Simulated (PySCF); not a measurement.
# Changing the system itself: IBr

How does IBr answer to another spin, charge, distance or environment?

Method: method and basis as typed in the scripts; program: PySCF 2.14.0.

3 further runs of the same task are left out: 2 for a known fault of the program, 1 that didn't finish.

### 1 Starting geometry

IBr: 2 atoms, charge 0, spin multiplicity 1.

Bond lengths: I1–Br2 2.304 Å.

### 2 Base script

input.py reads:

```python
from pyscf import gto, scf

mol = gto.M(
    atom='I 0 0 0; Br 0 0 2.304',
    basis='def2-svp',
    ecp={'I': 'def2-svp'},
    charge=0,
    spin=0,
    verbose=4,
)
mf = scf.RHF(mol)
mf.kernel()
mf.nuc_grad_method().kernel()
mf.dip_moment()
print('orbital energies (hartree):', mf.mo_energy[..., max(0, mol.nelec[1]-3):mol.nelec[0]+3].round(4))
```

Launch:

```
> OMP_NUM_THREADS=1 python input.py
```

Its log is not repeated here.

It gives: E(SCF) = -2868.740128 Eh, 10 cycles, μ = 0.73 D, gradient on the second atom -0.0786 Eh/bohr.

The bond length is a typed value, not an optimised one.

### 3 Electric field 0.005 a.u.

Edit 1 changes electric field: none → 0.005 a.u.; step after the SCF: gradient → analyze.

input.py: that of step 2 with these lines changed.

```diff
@@ -11,4 +11,9 @@
 mf = scf.RHF(mol)
+field = 0.005  # electric field along z, atomic units
+h = mf.get_hcore() + field*mol.intor('int1e_r')[2]
+mf.get_hcore = lambda *args: h
+e_nuc = mol.energy_nuc() - field*mol.atom_charges() @ mol.atom_coords()[:, 2]
+mf.energy_nuc = lambda *args: e_nuc
 mf.kernel()
-mf.nuc_grad_method().kernel()
+mf.mulliken_pop()
 mf.dip_moment()
```

Launch:

```
> OMP_NUM_THREADS=1 python input.py
```

The program printed (excerpt; [...] marks lines left out):

```text
[lines on the frontier levels of each cycle are left out]
PySCF version 2.14.0

[INPUT] verbose = 4
[INPUT] num. atoms = 2
[INPUT] num. electrons = 60
[INPUT] charge = 0
[INPUT] spin (= nelec alpha-beta = 2S) = 0
[INPUT] symmetry False subgroup None
[INPUT] Mole.unit = angstrom
[INPUT] Symbol           X                Y                Z      unit          X                Y                Z       unit  Magmom
[INPUT]  1 I      0.000000000000   0.000000000000   0.000000000000 AA    0.000000000000   0.000000000000   0.000000000000 Bohr   0.0
[INPUT]  2 Br     0.000000000000   0.000000000000   2.304000000000 AA    0.000000000000   0.000000000000   4.353928990998 Bohr   0.0

nuclear repulsion = 200.967907792969
number of shells = 22
number of NR pGTOs = 135
number of NR cGTOs = 58
basis = def2-svp
ecp = {'I': 'def2-svp'}

******** <class 'pyscf.scf.hf.RHF'> ********
method = RHF
initial guess = minao
damping factor = 0
level_shift factor = 0
DIIS = <class 'pyscf.scf.diis.CDIIS'>
diis_start_cycle = 1
diis_space = 8
diis_damp = 0
SCF conv_tol = 1e-09
SCF conv_tol_grad = None
SCF max_cycles = 50
direct_scf = True
direct_scf_tol = 1e-13
Set gradient conv threshold to 3.16228e-05
Initial guess from minao.
init E= -2835.95844791462
cycle= 1 E= -2867.59180189312  delta_E= -31.6  |g|= 2.29  |ddm|= 7.55
cycle= 2 E= -2868.42948067908  delta_E= -0.838  |g|= 1.18  |ddm|= 4.87
cycle= 3 E= -2868.73441024362  delta_E= -0.305  |g|= 0.143  |ddm|= 1.52
cycle= 4 E= -2868.73886862797  delta_E= -0.00446  |g|= 0.052  |ddm|= 0.171
cycle= 5 E= -2868.73932217055  delta_E= -0.000454  |g|= 0.00955  |ddm|= 0.0496
cycle= 6 E= -2868.73937531902  delta_E= -5.31e-05  |g|= 0.00155  |ddm|= 0.0204
cycle= 7 E= -2868.73937702868  delta_E= -1.71e-06  |g|= 0.000525  |ddm|= 0.00381
cycle= 8 E= -2868.73937728556  delta_E= -2.57e-07  |g|= 0.000183  |ddm|= 0.00165
cycle= 9 E= -2868.73937731165  delta_E= -2.61e-08  |g|= 3.69e-05  |ddm|= 0.00057
cycle= 10 E= -2868.73937731279  delta_E= -1.14e-09  |g|= 4.11e-06  |ddm|= 0.000121
cycle= 11 E= -2868.73937731281  delta_E= -1.73e-11  |g|= 6.28e-07  |ddm|= 1.2e-05
Extra cycle  E= -2868.73937731281  delta_E= -1.82e-12  |g|= 2.03e-07  |ddm|= 1.17e-06
converged SCF energy = -2868.73937731281
 ** Mulliken pop  **
pop of  0 I 4s            1.82634
pop of  0 I 5s            0.22016
pop of  0 I 6s            1.24292
pop of  0 I 7s            0.65848
pop of  0 I 4px           0.96662
pop of  0 I 4py           0.96662
pop of  0 I 4pz           0.99799
pop of  0 I 5px           1.05419
pop of  0 I 5py           1.05419
pop of  0 I 5pz           1.01288
pop of  0 I 6px           0.99656
pop of  0 I 6py           0.99656
pop of  0 I 6pz           0.55763
pop of  0 I 7px           0.97185
pop of  0 I 7py           0.97185
pop of  0 I 7pz           0.30700
pop of  0 I 4dxy          1.96523
pop of  0 I 4dyz          1.96555
pop of  0 I 4dz^2         1.96517
pop of  0 I 4dxz          1.96555
pop of  0 I 4dx2-y2       1.96523
pop of  0 I 5dxy          0.03477
pop of  0 I 5dyz          0.05286
pop of  0 I 5dz^2         0.07536
pop of  0 I 5dxz          0.05286
pop of  0 I 5dx2-y2       0.03477
pop of  1 Br 1s           1.99994
pop of  1 Br 2s           1.99981
pop of  1 Br 3s           1.99618
pop of  1 Br 4s           1.37934
pop of  1 Br 5s           0.59763
pop of  1 Br 2px          1.99912
pop of  1 Br 2py          1.99912
pop of  1 Br 2pz          1.99881
pop of  1 Br 3px          1.99657
pop of  1 Br 3py          1.99657
pop of  1 Br 3pz          1.99294
pop of  1 Br 4px          0.87714
pop of  1 Br 4py          0.87714
pop of  1 Br 4pz          0.54239
pop of  1 Br 5px          1.10693
pop of  1 Br 5py          1.10693
pop of  1 Br 5pz          0.59462
pop of  1 Br 3dxy         1.64691
pop of  1 Br 3dyz         1.64501
pop of  1 Br 3dz^2        1.64484
pop of  1 Br 3dxz         1.64501
pop of  1 Br 3dx2-y2      1.64691
pop of  1 Br 4dxy         0.34459
pop of  1 Br 4dyz         0.34693
pop of  1 Br 4dz^2        0.34819
pop of  1 Br 4dxz         0.34693
pop of  1 Br 4dx2-y2      0.34459
pop of  1 Br 5dxy         0.00850
pop of  1 Br 5dyz         0.02066
pop of  1 Br 5dz^2        0.04138
pop of  1 Br 5dxz         0.02066
pop of  1 Br 5dx2-y2      0.00850
 ** Mulliken atomic charges  **
charge of    0I =      0.12081
charge of    1Br =     -0.12081
Dipole moment(X, Y, Z, Debye): -0.00000,  0.00000, -0.02830
orbital energies (hartree): [-0.4794 -0.3582 -0.3582  0.0413  0.3856  0.4569]
```

Run time: 0.91 s. Hardware: 1 thread of AMD EPYC 7R13, shared host.

Result: E(SCF) = -2868.739377 Eh (+0.0204 eV from the base), 11 cycles, μ = 0.03 D.

### 4 Electric field 0.05 a.u.

Edit 2 changes electric field: none → 0.05 a.u.; step after the SCF: gradient → analyze.

input.py: that of step 2 with these lines changed.

```diff
@@ -11,4 +11,9 @@
 mf = scf.RHF(mol)
+field = 0.05  # electric field along z, atomic units
+h = mf.get_hcore() + field*mol.intor('int1e_r')[2]
+mf.get_hcore = lambda *args: h
+e_nuc = mol.energy_nuc() - field*mol.atom_charges() @ mol.atom_coords()[:, 2]
+mf.energy_nuc = lambda *args: e_nuc
 mf.kernel()
-mf.nuc_grad_method().kernel()
+mf.mulliken_pop()
 mf.dip_moment()
```

Launch:

```
> OMP_NUM_THREADS=1 python input.py
```

The program printed:

```text
[... 36 set-up lines left out, the same as in an earlier log ...]
init E= -2835.96357083836
  HOMO = -0.590803553860009  LUMO = -0.529606778019691  gap/eV = 1.66525
cycle= 1 E= -2867.33947865118  delta_E= -31.4  |g|=  2.5  |ddm|= 7.67
  HOMO = 0.0289083282269867  LUMO = 0.160698274553248  gap/eV = 3.58619
cycle= 2 E= -2868.25186402324  delta_E= -0.912  |g|= 1.48  |ddm|=  5.4
  HOMO = -0.227596708929421  LUMO = 0.0949246699085151  gap/eV = 8.77625
cycle= 3 E= -2868.78700700268  delta_E= -0.535  |g|= 0.192  |ddm|= 1.94
  HOMO = -0.281052269672318  LUMO = 0.0980808349023476  gap/eV = 10.31674
cycle= 4 E= -2868.79558124047  delta_E= -0.00857  |g|= 0.0654  |ddm|= 0.252
  HOMO = -0.277336709416459  LUMO = 0.108439620336178  gap/eV = 10.49751
cycle= 5 E= -2868.79635700999  delta_E= -0.000776  |g|= 0.012  |ddm|= 0.0588
  HOMO = -0.277221201705521  LUMO = 0.11005174385803  gap/eV = 10.53823
cycle= 6 E= -2868.7964449803  delta_E= -8.8e-05  |g|= 0.00244  |ddm|= 0.0248
  HOMO = -0.277416696776519  LUMO = 0.110237825162436  gap/eV = 10.54862
cycle= 7 E= -2868.79644846121  delta_E= -3.48e-06  |g|= 0.000764  |ddm|= 0.00517
  HOMO = -0.277588682337577  LUMO = 0.110220739163623  gap/eV = 10.55283
cycle= 8 E= -2868.79644897476  delta_E= -5.14e-07  |g|= 0.000221  |ddm|= 0.00239
  HOMO = -0.277572104919247  LUMO = 0.110246725663956  gap/eV = 10.55309
cycle= 9 E= -2868.79644901869  delta_E= -4.39e-08  |g|= 6.81e-05  |ddm|= 0.000698
  HOMO = -0.277586356185799  LUMO = 0.110240477376301  gap/eV = 10.55331
cycle= 10 E= -2868.79644902248  delta_E= -3.79e-09  |g|= 6.59e-06  |ddm|= 0.000256
  HOMO = -0.277586003401744  LUMO = 0.110240601867723  gap/eV = 10.55330
cycle= 11 E= -2868.79644902251  delta_E= -3e-11  |g|= 6.68e-07  |ddm|= 2.89e-05
  HOMO = -0.277586077063546  LUMO = 0.110240598083628  gap/eV = 10.55330
Extra cycle  E= -2868.79644902251  delta_E= -4.55e-12  |g|= 2.29e-07  |ddm|= 1.7e-06
converged SCF energy = -2868.79644902251
 ** Mulliken pop  **
pop of  0 I 4s            1.82643
pop of  0 I 5s            0.21736
pop of  0 I 6s            1.18040
pop of  0 I 7s            0.68888
pop of  0 I 4px           0.96978
pop of  0 I 4py           0.96978
pop of  0 I 4pz           0.98703
pop of  0 I 5px           1.05031
pop of  0 I 5py           1.05031
pop of  0 I 5pz           1.02727
pop of  0 I 6px           0.93803
pop of  0 I 6py           0.93803
pop of  0 I 6pz           0.70166
pop of  0 I 7px           1.03485
pop of  0 I 7py           1.03485
pop of  0 I 7pz           0.61716
pop of  0 I 4dxy          1.96508
pop of  0 I 4dyz          1.96512
pop of  0 I 4dz^2         1.96314
pop of  0 I 4dxz          1.96512
pop of  0 I 4dx2-y2       1.96508
pop of  0 I 5dxy          0.03492
pop of  0 I 5dyz          0.06698
pop of  0 I 5dz^2         0.06250
pop of  0 I 5dxz          0.06698
pop of  0 I 5dx2-y2       0.03492
pop of  1 Br 1s           1.99994
pop of  1 Br 2s           1.99983
pop of  1 Br 3s           1.99661
pop of  1 Br 4s           1.45586
pop of  1 Br 5s           0.55474
pop of  1 Br 2px          1.99915
pop of  1 Br 2py          1.99915
pop of  1 Br 2pz          1.99868
pop of  1 Br 3px          1.99684
pop of  1 Br 3py          1.99684
pop of  1 Br 3pz          1.99116
pop of  1 Br 4px          0.92363
pop of  1 Br 4py          0.92363
pop of  1 Br 4pz          0.38861
pop of  1 Br 5px          1.04348
pop of  1 Br 5py          1.04348
pop of  1 Br 5pz          0.30168
pop of  1 Br 3dxy         1.64769
pop of  1 Br 3dyz         1.64515
pop of  1 Br 3dz^2        1.64519
pop of  1 Br 3dxz         1.64515
pop of  1 Br 3dx2-y2      1.64769
pop of  1 Br 4dxy         0.34395
pop of  1 Br 4dyz         0.34710
pop of  1 Br 4dz^2        0.34874
pop of  1 Br 4dxz         0.34710
pop of  1 Br 4dx2-y2      0.34395
pop of  1 Br 5dxy         0.00835
pop of  1 Br 5dyz         0.01957
pop of  1 Br 5dz^2        0.04713
pop of  1 Br 5dxz         0.01957
pop of  1 Br 5dx2-y2      0.00835
 ** Mulliken atomic charges  **
charge of    0I =     -0.32197
charge of    1Br =      0.32197
Dipole moment(X, Y, Z, Debye):  0.00000,  0.00000,  6.52082
orbital energies (hartree): [-0.3973 -0.2776 -0.2776  0.1102  0.4381  0.4827]
```

Run time: 0.9 s. Hardware: 1 thread of AMD EPYC 7R13, shared host.

Result: E(SCF) = -2868.796449 Eh (-1.5326 eV from the base), 11 cycles, μ = 6.52 D (reversed against the base).

### 5 Lengths in bohr

Edit 3 changes length unit: angstrom → bohr; bond length: 2.304 Å → 2.304 bohr.

input.py: that of step 2 with these lines changed.

```diff
@@ -8,2 +8,3 @@
     spin=0,
+    unit='bohr',
     verbose=4,
```

Launch:

```
> OMP_NUM_THREADS=1 python input.py
```

The program printed (excerpt; [...] marks lines left out):

```text
[lines on the frontier levels of each cycle are left out]
[... 8 set-up lines left out, the same as in an earlier log ...]
[INPUT] Mole.unit = bohr
[... 2 set-up lines left out, the same as in an earlier log ...]
[INPUT]  2 Br     0.000000000000   0.000000000000   1.219224293960 AA    0.000000000000   0.000000000000   2.304000000000 Bohr   0.0
[... 1 set-up line left out, the same as in an earlier log ...]
nuclear repulsion = 379.774305555556
[... 22 set-up lines left out, the same as in an earlier log ...]
init E= -2839.96573312518
cycle= 1 E= -2863.9864937302  delta_E=  -24  |g|= 2.15  |ddm|= 8.78
cycle= 2 E= -2864.66052761317  delta_E= -0.674  |g|= 0.871  |ddm|= 6.86
cycle= 3 E= -2864.77930577118  delta_E= -0.119  |g|= 0.0508  |ddm|= 1.66
cycle= 4 E= -2864.78016450328  delta_E= -0.000859  |g|= 0.0119  |ddm|= 0.227
cycle= 5 E= -2864.78020890913  delta_E= -4.44e-05  |g|= 0.00445  |ddm|= 0.0449
cycle= 6 E= -2864.78021392125  delta_E= -5.01e-06  |g|= 0.000858  |ddm|= 0.0198
cycle= 7 E= -2864.7802143357  delta_E= -4.14e-07  |g|= 0.000183  |ddm|= 0.00822
cycle= 8 E= -2864.7802143683  delta_E= -3.26e-08  |g|= 4.26e-05  |ddm|= 0.00276
cycle= 9 E= -2864.78021436934  delta_E= -1.03e-09  |g|= 9.15e-06  |ddm|= 0.000472
cycle= 10 E= -2864.78021436938  delta_E= -4.73e-11  |g|= 1.36e-06  |ddm|= 6.88e-05
Extra cycle  E= -2864.78021436938  delta_E= -1.82e-12  |g|= 4.69e-07  |ddm|= 4.96e-06
converged SCF energy = -2864.78021436938

******** <class 'pyscf.grad.rhf.Gradients'> for <class 'pyscf.scf.hf.RHF'> ********
unit = Eh/Bohr
--------------- RHF gradients ---------------
         x                y                z
0 I    -0.0000000000     0.0000000000     7.9583347936
1 Br     0.0000000000    -0.0000000000    -7.9583347936
----------------------------------------------
Dipole moment(X, Y, Z, Debye): -0.00000, -0.00000,  1.92004
orbital energies (hartree): [-0.473  -0.2625 -0.2625  0.226   0.3701  0.3701]
```

It took 4.6 s on 1 thread of AMD EPYC 7R13, shared host.

The length unit (bohr) was meant as a poor choice, so the numbers below may not describe IBr as the base run means it. Outcome: E(SCF) = -2864.780214 Eh, 10 cycles, μ = 1.92 D (reversed against the base), gradient on the second atom -7.9583 Eh/bohr.

### 6 Bond 2.465 Å

Edit 4 changes bond length: 2.304 Å → 2.465 Å.

input.py: that of step 2 with these lines changed.

```diff
@@ -3,3 +3,3 @@
 mol = gto.M(
-    atom='I 0 0 0; Br 0 0 2.304',
+    atom='I 0 0 0; Br 0 0 2.465',
     basis='def2-svp',
```

Launch:

```
> OMP_NUM_THREADS=1 python input.py
```

The program printed (excerpt; [...] marks lines left out):

```text
[lines on the frontier levels of each cycle are left out]
[... 11 set-up lines left out, the same as in an earlier log ...]
[INPUT]  2 Br     0.000000000000   0.000000000000   2.465000000000 AA    0.000000000000   0.000000000000   4.658174897053 Bohr   0.0
[... 1 set-up line left out, the same as in an earlier log ...]
nuclear repulsion = 187.841809150101
[... 22 set-up lines left out, the same as in an earlier log ...]
init E= -2835.79202931091
cycle= 1 E= -2867.58746953496  delta_E= -31.8  |g|= 2.27  |ddm|= 7.51
cycle= 2 E= -2868.39786858722  delta_E= -0.81  |g|= 1.23  |ddm|= 4.91
cycle= 3 E= -2868.74541372198  delta_E= -0.348  |g|= 0.164  |ddm|= 1.64
cycle= 4 E= -2868.75154413889  delta_E= -0.00613  |g|= 0.0592  |ddm|=  0.2
cycle= 5 E= -2868.75219389931  delta_E= -0.00065  |g|= 0.0114  |ddm|= 0.058
cycle= 6 E= -2868.75227015843  delta_E= -7.63e-05  |g|= 0.00177  |ddm|= 0.0247
cycle= 7 E= -2868.75227261643  delta_E= -2.46e-06  |g|= 0.000643  |ddm|= 0.00443
cycle= 8 E= -2868.75227299027  delta_E= -3.74e-07  |g|= 0.00022  |ddm|= 0.00199
cycle= 9 E= -2868.75227302754  delta_E= -3.73e-08  |g|= 4.27e-05  |ddm|= 0.000694
cycle= 10 E= -2868.75227302902  delta_E= -1.48e-09  |g|= 4.28e-06  |ddm|= 0.00014
cycle= 11 E= -2868.75227302903  delta_E= -1.32e-11  |g|= 5.16e-07  |ddm|= 1.26e-05
Extra cycle  E= -2868.75227302903  delta_E= -3.18e-12  |g|= 1.62e-07  |ddm|= 9.44e-07
converged SCF energy = -2868.75227302903

******** <class 'pyscf.grad.rhf.Gradients'> for <class 'pyscf.scf.hf.RHF'> ********
unit = Eh/Bohr
--------------- RHF gradients ---------------
         x                y                z
0 I     0.0000000000    -0.0000000000     0.0083782391
1 Br    -0.0000000000     0.0000000000    -0.0083782391
----------------------------------------------
Dipole moment(X, Y, Z, Debye):  0.00000, -0.00000, -0.99802
orbital energies (hartree): [-0.4741 -0.3773 -0.3773 -0.0045  0.3958  0.4518]
```

Run time: 3.5 s. Hardware: 1 thread of AMD EPYC 7R13, shared host.

This run: E(SCF) = -2868.752273 Eh (-0.3305 eV from the base), 11 cycles, μ = 1.00 D, gradient on the second atom -0.0084 Eh/bohr.

### 7 Bond 2.373 Å

Edit 5 changes bond length: 2.304 Å → 2.373 Å.

input.py: that of step 2 with these lines changed.

```diff
@@ -3,3 +3,3 @@
 mol = gto.M(
-    atom='I 0 0 0; Br 0 0 2.304',
+    atom='I 0 0 0; Br 0 0 2.373',
     basis='def2-svp',
```

Launch:

```
> OMP_NUM_THREADS=1 python input.py
```

The program printed (excerpt; [...] marks lines left out):

```text
[lines on the frontier levels of each cycle are left out]
[... 11 set-up lines left out, the same as in an earlier log ...]
[INPUT]  2 Br     0.000000000000   0.000000000000   2.373000000000 AA    0.000000000000   0.000000000000   4.484320093593 Bohr   0.0
[... 1 set-up line left out, the same as in an earlier log ...]
nuclear repulsion = 195.124340309735
[... 22 set-up lines left out, the same as in an earlier log ...]
init E= -2835.8799894818
cycle= 1 E= -2867.60471988693  delta_E= -31.7  |g|= 2.27  |ddm|= 7.53
cycle= 2 E= -2868.42888893336  delta_E= -0.824  |g|= 1.19  |ddm|= 4.86
cycle= 3 E= -2868.74239453613  delta_E= -0.314  |g|= 0.15  |ddm|= 1.55
cycle= 4 E= -2868.74737781429  delta_E= -0.00498  |g|= 0.0546  |ddm|= 0.178
cycle= 5 E= -2868.74790388084  delta_E= -0.000526  |g|= 0.0103  |ddm|= 0.0531
cycle= 6 E= -2868.74796778538  delta_E= -6.39e-05  |g|= 0.00169  |ddm|= 0.0226
cycle= 7 E= -2868.74797002497  delta_E= -2.24e-06  |g|= 0.000617  |ddm|= 0.00425
cycle= 8 E= -2868.74797038241  delta_E= -3.57e-07  |g|= 0.000204  |ddm|= 0.00197
cycle= 9 E= -2868.74797041456  delta_E= -3.22e-08  |g|= 3.81e-05  |ddm|= 0.000645
cycle= 10 E= -2868.74797041568  delta_E= -1.12e-09  |g|= 4.01e-06  |ddm|= 0.000118
cycle= 11 E= -2868.74797041568  delta_E= -5.46e-12  |g|= 5.75e-07  |ddm|= 1.14e-05
Extra cycle  E= -2868.74797041568  delta_E= 9.09e-13  |g|= 1.84e-07  |ddm|= 1.07e-06
converged SCF energy = -2868.74797041568

******** <class 'pyscf.grad.rhf.Gradients'> for <class 'pyscf.scf.hf.RHF'> ********
unit = Eh/Bohr
--------------- RHF gradients ---------------
         x                y                z
0 I    -0.0000000000     0.0000000000     0.0431862617
1 Br     0.0000000000    -0.0000000000    -0.0431862617
----------------------------------------------
Dipole moment(X, Y, Z, Debye): -0.00000,  0.00000, -0.85281
orbital energies (hartree): [-0.4829 -0.3712 -0.3712  0.0167  0.3863  0.4526]
```

Wall time 3.4 s (1 thread of AMD EPYC 7R13, shared host).

Outcome: E(SCF) = -2868.747970 Eh (-0.2134 eV from the base), 11 cycles, μ = 0.85 D, gradient on the second atom -0.0432 Eh/bohr.

### 8 Triplet (UHF)

Edit 6 changes spin (2S): 0 → 2; SCF type: RHF → UHF.

input.py reads:

```python
from pyscf import gto, scf

mol = gto.M(
    atom='I 0 0 0; Br 0 0 2.304',
    basis='def2-svp',
    ecp={'I': 'def2-svp'},
    charge=0,
    spin=2,
    verbose=4,
)
mf = scf.UHF(mol)
mf.kernel()
mf.nuc_grad_method().kernel()
mf.dip_moment()
print('orbital energies (hartree):', [e[max(0, n-3):n+3].round(4) for e, n in zip(mf.mo_energy, mol.nelec)])
```

Launch:

```
> OMP_NUM_THREADS=1 python input.py
```

The program printed:

```text
[... 6 set-up lines left out, the same as in an earlier log ...]
[INPUT] spin (= nelec alpha-beta = 2S) = 2
[... 13 set-up lines left out, the same as in an earlier log ...]
******** <class 'pyscf.scf.uhf.UHF'> ********
method = UHF
[... 12 set-up lines left out, the same as in an earlier log ...]
number electrons alpha = 31  beta = 29
[... 1 set-up line left out, the same as in an earlier log ...]
init E= -2835.95787870087
[... the frontier-level lines of each cycle are left out ...]

cycle= 1 E= -2867.40662702813  delta_E= -31.4  |g|= 1.65  |ddm|= 5.44

cycle= 2 E= -2868.1865858574  delta_E= -0.78  |g|= 0.974  |ddm|= 3.94
cycle= 3 E= -2868.62786877265  delta_E= -0.441  |g|= 0.132  |ddm|= 1.42
cycle= 4 E= -2868.63696781807  delta_E= -0.0091  |g|= 0.0541  |ddm|= 0.181
cycle= 5 E= -2868.6384855174  delta_E= -0.00152  |g|= 0.0161  |ddm|= 0.0653
cycle= 6 E= -2868.63911065024  delta_E= -0.000625  |g|= 0.00847  |ddm|= 0.0486
cycle= 7 E= -2868.63943039998  delta_E= -0.00032  |g|= 0.00687  |ddm|= 0.0332
cycle= 8 E= -2868.63980140342  delta_E= -0.000371  |g|= 0.00402  |ddm|= 0.0543
cycle= 9 E= -2868.6399708947  delta_E= -0.000169  |g|= 0.00158  |ddm|= 0.0519
cycle= 10 E= -2868.63998395707  delta_E= -1.31e-05  |g|= 0.000598  |ddm|= 0.0112
cycle= 11 E= -2868.63998613869  delta_E= -2.18e-06  |g|= 0.000158  |ddm|= 0.00655
cycle= 12 E= -2868.63998619022  delta_E= -5.15e-08  |g|= 4.86e-05  |ddm|= 0.000805
cycle= 13 E= -2868.63998619669  delta_E= -6.47e-09  |g|= 1.59e-05  |ddm|= 0.00042
cycle= 14 E= -2868.63998619736  delta_E= -6.66e-10  |g|= 2.52e-06  |ddm|= 0.00012
Extra cycle  E= -2868.63998619737  delta_E= -9.55e-12  |g|= 1.13e-06  |ddm|= 5.83e-06
converged SCF energy = -2868.63998619737  <S^2> = 2.0155799  2S+1 = 3.0103687

******** <class 'pyscf.grad.uhf.Gradients'> for <class 'pyscf.scf.uhf.UHF'> ********
unit = Eh/Bohr
--------------- UHF gradients ---------------
         x                y                z
0 I     0.0000000000     0.0000000000     0.1754084084
1 Br    -0.0000000000    -0.0000000000    -0.1754084084
----------------------------------------------
Dipole moment(X, Y, Z, Debye): -0.00000, -0.00000, -1.41703
orbital energies (hartree): [array([-0.4141, -0.3801, -0.2663,  0.3591,  0.4357,  0.4547]), array([-0.4694, -0.4123, -0.3528, -0.0667,  0.0784,  0.3832])]
```

Wall time 3.8 s (1 thread of AMD EPYC 7R13, shared host).

Result: E(SCF) = -2868.639986 Eh (+2.7250 eV from the base), 14 cycles, ⟨S²⟩ = 2.016, μ = 1.42 D, gradient on the second atom -0.1754 Eh/bohr.

This is not the lowest spin state: the same input with spin=0 ends 2.73 eV lower.

### 9 All runs together

```csv
run,E(SCF) (hartree),from base (eV),cycles,"gap, α spin (eV)",SCF dipole (D)
base,-2868.740128,0,10,10.88,0.73
electric field 0.005 a.u.,-2868.739377,+0.0204,11,10.87,0.03
electric field 0.05 a.u.,-2868.796449,-1.5326,11,10.55,6.52
lengths in bohr (poor choice),-2864.780214,not comparable,10,13.29,1.92
bond 2.465 Å,-2868.752273,-0.3305,11,10.14,1.00
bond 2.373 Å,-2868.747970,-0.2134,11,10.56,0.85
triplet (UHF),-2868.639986,+2.7250,14,17.02,1.42
```

What this shows: The largest comparable shift of the SCF energy, +2.725 eV, comes with the run “triplet (UHF)”. The triplet solution found lies 2.73 eV above the base singlet at this geometry and level. Rows marked «poor choice» come from settings spoiled on purpose.
